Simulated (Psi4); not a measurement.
# TiF4 (SMILES [F][Ti]([F])([F])[F]): a chain of runs

Wanted: a geometry optimisation (HF-3c/MINIX), then the harmonic vibrations (HF-3c/MINIX) of TiF4. 

Program for the calculation: Psi4 1.11.

## (1) The structure to begin with

The species is TiF4 (5 atoms), meant as a singlet with charge 0. SMILES: `[F][Ti]([F])([F])[F]`. Geometry: relaxed at PBE0-D4/def2-TZVP. The run starts from this shape.

Bond lengths: F1–Ti2 1.740 Å, Ti2–F3 1.740 Å, Ti2–F4 1.740 Å, Ti2–F5 1.740 Å. Angles: F1–Ti2–F3 109.5°, F1–Ti2–F4 109.5°, F1–Ti2–F5 109.5°, F3–Ti2–F4 109.5°, F3–Ti2–F5 109.5°, F4–Ti2–F5 109.5°.

## (2) A geometry optimisation at HF-3c/MINIX (density fitting) (run 1)

The input, f4ti.inp:

```
memory 1600 MB

molecule system {
  F
  Ti 1 r2
  F 2 r3 1 a3
  F 2 r4 1 a4 3 d4
  F 2 r5 4 a5 1 d5

  r2 = 1.739525
  r3 = 1.739531
  a3 = 109.46771
  r4 = 1.739519
  a4 = 109.47046
  d4 = -120.00217
  r5 = 1.739518
  a5 = 109.4615
  d5 = 119.9992
}

set {
  geom_maxiter 60
}

energy_value, wavefunction = optimize('hf-3c', return_wfn=True)
```

Started as:

```
$ psi4 -n 1 f4ti.inp f4ti.out
```

f4ti.out:

```text
Psi4 1.11 release

gradient() will perform analytic gradient computation.

   => Loading Basis Set <=

    Name: MINIX
    Role: ORBITAL
    Keyword: BASIS

   => HF3C: Empirical Dispersion <=

        s6 =       1.000000
        s8 =       0.877700
        a1 =       0.417100
        a2 =       2.914900

         ---------------------------------------------------------
                                   SCF
                              RHF Reference
                        1 Threads,   1525 MiB Core
         ---------------------------------------------------------

  ==> Geometry <==

    Molecular point group: c1
    Full point group: C1

    Geometry (in Angstrom), charge = 0, multiplicity = 1:

       Center              X                  Y                   Z               Mass
    ------------   -----------------  -----------------  -----------------  -----------------
         F            0.000018767833    -0.000026112347    -1.739526027288    18.998403162730
         TI           0.000018767833    -0.000026112347    -0.000001027288    47.947941980000
         F            0.000018767833    -1.640107192438     0.579742149204    18.998403162730
         F           -1.420268156208     0.820048649066     0.579816866928    18.998403162730
         F            1.420183254509     0.820150557747     0.579969603814    18.998403162730

  Running in c1 symmetry.

  Rotational constants: A =      0.10997  B =      0.10996  C =      0.10996 [cm^-1]
  Rotational constants: A =   3296.91417  B =   3296.57952  C =   3296.41197 [MHz]
  Nuclear repulsion =  331.469194435593749

  Charge       = 0
  Multiplicity = 1
  Electrons    = 58
  Nalpha       = 29
  Nbeta        = 29

  ==> Algorithm <==

  SCF Algorithm Type is DF.
  DIIS enabled.
  MOM disabled.
  Fractional occupation disabled.
  Guess Type is SAD.
  Energy threshold   = 1.00e-08
  Density threshold  = 1.00e-08
  Integral threshold = 1.00e-12

  ==> Primary Basis <==

  Basis Set: MINIX
    Blend: MINIX
    Number of shells: 21
    Number of basis functions: 41
    Number of Cartesian functions: 43
    Spherical Harmonics?: true
    Max angular momentum: 2

   => Loading Basis Set <=

    Name: (MINIX AUX)
    Role: JKFIT
    Keyword: DF_BASIS_SCF

  ==> Integral Setup <==

  DFHelper Memory: AOs need 0.010 GiB; user supplied 1.118 GiB.
  SCF_SUBTYPE=INCORE selected. In-core MEM_DF algorithm will be used.
  Using in-core AOs.

  ==> MemDFJK: Density-Fitted J/K Matrices <==

    J tasked:                   Yes
    K tasked:                   Yes
    wK tasked:                   No
    Memory [MiB]:              1144
    Algorithm:                 Core
    Schwarz Cutoff:           1E-12
    Mask sparsity (%):       3.0934
    Fitting Condition:        1E-10

   => Auxiliary Basis Set <=

  Basis Set: (MINIX AUX)
    Blend: DEF2-UNIVERSAL-JKFIT
    Number of shells: 158
    Number of basis functions: 572
    Number of Cartesian functions: 749
    Spherical Harmonics?: true
    Max angular momentum: 6

  Minimum eigenvalue in the overlap matrix is 1.0431940814E-01.
  Reciprocal condition number of the overlap matrix is 4.2914759061E-02.
    Using symmetric orthogonalization.

  ==> Pre-Iterations <==

  SCF Guess: Superposition of Atomic Densities via on-the-fly atomic UHF (no occupation information).

   -------------------------
    Irrep   Nso     Nmo
   -------------------------
     A         41      41
   -------------------------
    Total      41      41
   -------------------------

  ==> Iterations <==

                           Total Energy        Delta E     RMS |[F,P]|

   @DF-RHF iter SAD: -1240.90879819923111   -1.24091e+03   0.00000e+00
   @DF-RHF iter   1: -1243.36363260044345   -2.45483e+00   1.43235e-02 ADIIS/DIIS
   @DF-RHF iter   2: -1243.23565234645275    1.27980e-01   2.52604e-02 ADIIS/DIIS
   @DF-RHF iter   3: -1243.74678680944407   -5.11134e-01   9.56141e-04 ADIIS/DIIS
   @DF-RHF iter   4: -1243.74804966862916   -1.26286e-03   2.87005e-04 ADIIS/DIIS
   @DF-RHF iter   5: -1243.74829642429540   -2.46756e-04   8.59514e-05 DIIS
   @DF-RHF iter   6: -1243.74833080350277   -3.43792e-05   2.01595e-05 DIIS
   @DF-RHF iter   7: -1243.74833272769615   -1.92419e-06   3.53215e-06 DIIS
   @DF-RHF iter   8: -1243.74833275228821   -2.45921e-08   7.49926e-07 DIIS
   @DF-RHF iter   9: -1243.74833275321180   -9.23592e-10   1.13655e-07 DIIS
   @DF-RHF iter  10: -1243.74833275325545   -4.36557e-11   1.91521e-08 DIIS
   @DF-RHF iter  11: -1243.74833275325841   -2.95586e-12   3.73431e-09 DIIS
  Energy and wave function converged.

  ==> Post-Iterations <==

    Orbital Energies [Eh]
    ---------------------

    Doubly Occupied:

       1A   -183.614572     2A    -25.927527     3A    -25.925577
       4A    -25.925573     5A    -25.925568     6A    -21.770668
       7A    -18.145721     8A    -18.145721     9A    -18.145721
[... 6 lines of this table left out ...]
      28A     -0.564867    29A     -0.564866

    Virtual:

      30A      0.061773    31A      0.080156    32A      0.080167
      33A      0.138953    34A      0.138974    35A      0.138980
      36A      0.307555    37A      0.832412    38A      0.832445
      39A      0.873586    40A      0.873633    41A      0.873648

    Final Occupation by Irrep:
              A
    DOCC [    29 ]
    NA   [    29 ]
    NB   [    29 ]

  @DF-RHF Final Energy: -1243.74833275325841

   => Energetics <=

    Nuclear Repulsion Energy =            331.4691944355937494
    One-Electron Energy =               -2378.6481366391467418
    Two-Electron Energy =                 803.4166982241700907
    Total Energy =                      -1243.7483327532586372

Computation Completed

[... 11 lines left out ...]
 Dipole X            :          0.0001287           -0.0000253            0.0001033
[... 1 line left out ...]
 Dipole Z            :         -0.0000042            0.0000014           -0.0000028
[... 106 lines left out ...]
	Measures of convergence in internal coordinates in au.
[... 6 lines left out ...]
	  Convergence Criteria     1.00e-06 *    3.00e-04 *             o    1.20e-03 *             o~
[... 113 lines left out ...]
   @DF-RHF iter   0: -1243.78886921356616   -1.24379e+03   5.57448e-03
[... 1 line left out ...]
   @DF-RHF iter   2: -1243.75037105807087   -2.70597e-04   4.10647e-04 ADIIS/DIIS
[... 1 line left out ...]
   @DF-RHF iter   4: -1243.75057138588795   -9.74791e-06   1.41006e-05 DIIS
[... 1 line left out ...]
   @DF-RHF iter   6: -1243.75057232202153   -5.53289e-08   3.51325e-07 DIIS
[... 1 line left out ...]
   @DF-RHF iter   8: -1243.75057232220661   -1.13687e-12   7.68534e-09 DIIS
[... 4 lines left out ...]
    Final Occupation by Irrep:
[... 9 lines left out ...]
    Nuclear Repulsion Energy =            340.0607209758146610
[... 1 line left out ...]
    Two-Electron Energy =                 812.1914870145569694
[... 15 lines left out ...]
 Dipole X            :          0.0000917           -0.0000182            0.0000734
[... 1 line left out ...]
 Dipole Z            :         -0.0000083            0.0000015           -0.0000068
[... 85 lines left out ...]
	Measures of convergence in internal coordinates in au.
[... 6 lines left out ...]
	  Convergence Criteria     1.00e-06 *    3.00e-04 *             o    1.20e-03 *             o
[... 82 lines left out ...]
   @DF-RHF iter   0: -1243.74342120954066   -1.24374e+03   2.11467e-03
[... 1 line left out ...]
   @DF-RHF iter   2: -1243.75135575632908   -4.06522e-05   1.79838e-04 ADIIS/DIIS
[... 1 line left out ...]
   @DF-RHF iter   4: -1243.75139321087295   -1.22183e-06   5.03926e-06 DIIS
[... 1 line left out ...]
   @DF-RHF iter   6: -1243.75139333565517   -9.47739e-09   1.37163e-07 DIIS
[... 1 line left out ...]
   @DF-RHF iter   8: -1243.75139333568472   -9.09495e-13   2.41009e-09 DIIS
[... 4 lines left out ...]
    Final Occupation by Irrep:
[... 9 lines left out ...]
    Nuclear Repulsion Energy =            336.9286001033457865
[... 1 line left out ...]
    Two-Electron Energy =                 808.9893627519869597
[... 15 lines left out ...]
 Dipole X            :          0.0000738           -0.0000147            0.0000591
[... 1 line left out ...]
 Dipole Z            :         -0.0000054            0.0000011           -0.0000043
[... 85 lines left out ...]
	Measures of convergence in internal coordinates in au.
[... 6 lines left out ...]
	  Convergence Criteria     1.00e-06 *    3.00e-04 *             o    1.20e-03 *             o
[... 82 lines left out ...]
   @DF-RHF iter   0: -1243.75216099473732   -1.24375e+03   1.60846e-04
[... 1 line left out ...]
   @DF-RHF iter   2: -1243.75139795455766   -2.31785e-07   1.31343e-05 DIIS
[... 1 line left out ...]
   @DF-RHF iter   4: -1243.75139815662601   -7.73866e-09   4.01924e-07 DIIS
[... 1 line left out ...]
   @DF-RHF iter   6: -1243.75139815741500   -5.47971e-11   1.06135e-08 DIIS
[... 1 line left out ...]
  Energy and wave function converged.
[... 3 lines left out ...]
    Orbital Energies [Eh]
    ---------------------

    Doubly Occupied:

       1A   -183.588990     2A    -25.932250     3A    -25.930180
       4A    -25.930180     5A    -25.930179     6A    -21.748137
       7A    -18.122805     8A    -18.122805     9A    -18.122805
[... 6 lines of this table left out ...]
      28A     -0.568673    29A     -0.568672

    Virtual:

      30A      0.061977    31A      0.097572    32A      0.097576
      33A      0.161576    34A      0.161583    35A      0.161585
      36A      0.315751    37A      0.846403    38A      0.846414
      39A      0.878648    40A      0.878662    41A      0.878667

    Final Occupation by Irrep:
              A
    DOCC [    29 ]
    NA   [    29 ]
    NB   [    29 ]

  @DF-RHF Final Energy: -1243.75139815741568

   => Energetics <=

    Nuclear Repulsion Energy =            337.1714314647351216
    One-Electron Energy =               -2390.1755695336164536
    Two-Electron Energy =                 809.2374954178222879
    Total Energy =                      -1243.7513981574159061

Computation Completed

Properties will be evaluated at   0.000000,   0.000000,   0.000000 [a0]

Properties computed using the SCF density matrix

 Multipole Moments:

 ------------------------------------------------------------------------------------
     Multipole            Electronic (a.u.)      Nuclear  (a.u.)        Total (a.u.)
 ------------------------------------------------------------------------------------

 L = 1.  Multiply by 2.5417464519 to convert [e a0] to [Debye]
 Dipole X            :          0.0000502           -0.0000100            0.0000402
 Dipole Y            :         -0.0000750            0.0000149           -0.0000601
 Dipole Z            :         -0.0000038            0.0000008           -0.0000031
 Magnitude           :                                                    0.0000724

 ------------------------------------------------------------------------------------

	total time  =          0 seconds =       0.00 minutes

         ------------------------------------------------------------
                                   SCF GRAD
         ------------------------------------------------------------

  ==> Geometry <==

    Molecular point group: c1
    Full point group: C1

    Geometry (in Angstrom), charge = 0, multiplicity = 1:

       Center              X                  Y                   Z               Mass
    ------------   -----------------  -----------------  -----------------  -----------------
         F            0.000007382606    -0.000011014958    -1.710105026878    18.998403162730
         TI           0.000007382606    -0.000011014958    -0.000000557622    47.947941980000
         F            0.000007382606    -1.612321330356     0.570011223509    18.998403162730
         F           -1.396282409938     0.806157907501     0.570019499270    18.998403162730
         F            1.396249012595     0.806202237231     0.570075711420    18.998403162730

  Nuclear repulsion =  337.171431464735122

   => Auxiliary Basis Set <=

  Basis Set: (MINIX AUX)
    Blend: DEF2-UNIVERSAL-JKFIT
    Number of shells: 158
    Number of basis functions: 572
    Number of Cartesian functions: 749
    Spherical Harmonics?: true
    Max angular momentum: 6

  -Total Gradient:
     Atom            X                  Y                   Z
    ------   -----------------  -----------------  -----------------
       1       -0.000001077286    -0.000000401736     0.000094539760
       2        0.000002102478    -0.000003246732    -0.000000180715
       3       -0.000000545193     0.000088738728    -0.000032597054
       4        0.000078367414    -0.000042719647    -0.000031329693
       5       -0.000078847409    -0.000042370610    -0.000030432298

	total time  =          0 seconds =       0.00 minutes

    			-----------------------------------------

    			 OPTKING 3.0: for geometry optimizations

    			        with contributions from

    			-----------------------------------------

	                            ===> Fragment 1 <==

	 Z (Atomic Numbers)          Masses                          Geom
	       9.000000            18.998403          0.00001395 -0.00002082 -3.23163015
	      22.000000            47.947942          0.00001395 -0.00002082 -0.00000105
	       9.000000            18.998403          0.00001395 -3.04684574  1.07716510
	       9.000000            18.998403         -2.63859135  1.52341766  1.07718074
	       9.000000            18.998403          2.63852824  1.52350143  1.07728697

	 - Coordinate -           - BOHR/RAD -       - ANG/DEG -
	 R(1,2)           =         3.231629           1.710104
	 R(2,3)           =         3.231629           1.710105
	 R(2,4)           =         3.231629           1.710104
[... 18 lines of this table left out ...]
	 O(5,2,3,4)       =        -0.955329         -54.736335

	        --- Internal Coordinate Step in ANG or DEG, aJ/ANG or AJ/DEG ---
	-------------------------------------------------------------------------------
	           Coordinate      Previous         Force          Change          New
	           ----------      --------        ------          ------        ------
	               R(1,2)       1.71010        0.00078        0.00010       1.71021
	               R(2,3)       1.71010        0.00078        0.00010       1.71021
	               R(2,4)       1.71010        0.00078        0.00010       1.71021
[... 18 lines of this table left out ...]
	           O(5,2,3,4)     -54.73633        0.00000        0.00026     -54.73608
	-------------------------------------------------------------------------------

	                                 ==> Convergence Check <==

	Measures of convergence in internal coordinates in au.

	Criteria marked as inactive (o), active & met (*), and active & unmet ( ).

	----------------------------------------------------------------------------------------------
	   Step    Total Energy     Delta E     Max Force     RMS Force      Max Disp      RMS Disp
	----------------------------------------------------------------------------------------------
	  Convergence Criteria     1.00e-06 *    3.00e-04 *             o    1.20e-03 *             o
	----------------------------------------------------------------------------------------------
	     4   -1243.75139816   -4.82e-06      9.46e-05 *    4.03e-05 o    1.95e-04 *    8.34e-05 o  ~
	----------------------------------------------------------------------------------------------

Next Geometry in Ang
	Fragment 1 (Ang)

	    F   0.0000116695  -0.0000037672  -1.7102077352
	   Ti   0.0000045815  -0.0000067778  -0.0000003300
	    F   0.0000080721  -1.6124114859   0.5700532152
	    F  -1.3963770392   0.8061982668   0.5700526699
	    F   1.3963414665   0.8062405486   0.5701030297

    Final optimized geometry and variables:
    Molecular point group: c1
    Full point group: C1

    Geometry (in Angstrom), charge = 0, multiplicity = 1:

    F
    TI            1          r2
    F             2          r3      1          a3
    F             2          r4      1          a4      3          d4
    F             2          r5      4          a5      1          d5

    a3        =  109.4703994204
    a4        =  109.4706990608
    a5        =  109.4678955545
    d4        = -120.0006350490
    d5        =  119.9994477170
    r2        =    1.7101044693
    r3        =    1.7101046704
    r4        =    1.7101042020
    r5        =    1.7101045143

    Psi4 run time: 0:00:05.16

[set-up sections that repeat, and orbital energies of the middle runs, are left out above]
```

Standard output:

```text
Optimizer: Optimization complete!
```

Run time: 6.3 s. Hardware: 1 thread of Intel Xeon 6975P-C (Granite Rapids), shared host; peak memory 0.29 GiB.

Steps, from the record of the run:

```csv
step,energy from the first frame kept (eV),largest force (eV/Å)
0,0.0000,1.3848
1,-0.0609,0.7787
2,-0.0833,0.0580
3,-0.0834,0.0049
```

After the run. Bond lengths: F1–Ti2 1.710 Å, Ti2–F3 1.710 Å, Ti2–F4 1.710 Å, Ti2–F5 1.710 Å. Angles: F1–Ti2–F3 109.5°, F1–Ti2–F4 109.5°, F1–Ti2–F5 109.5°, F3–Ti2–F4 109.5°, F3–Ti2–F5 109.5°, F4–Ti2–F5 109.5°.

(Continued in part 2 of 2.)
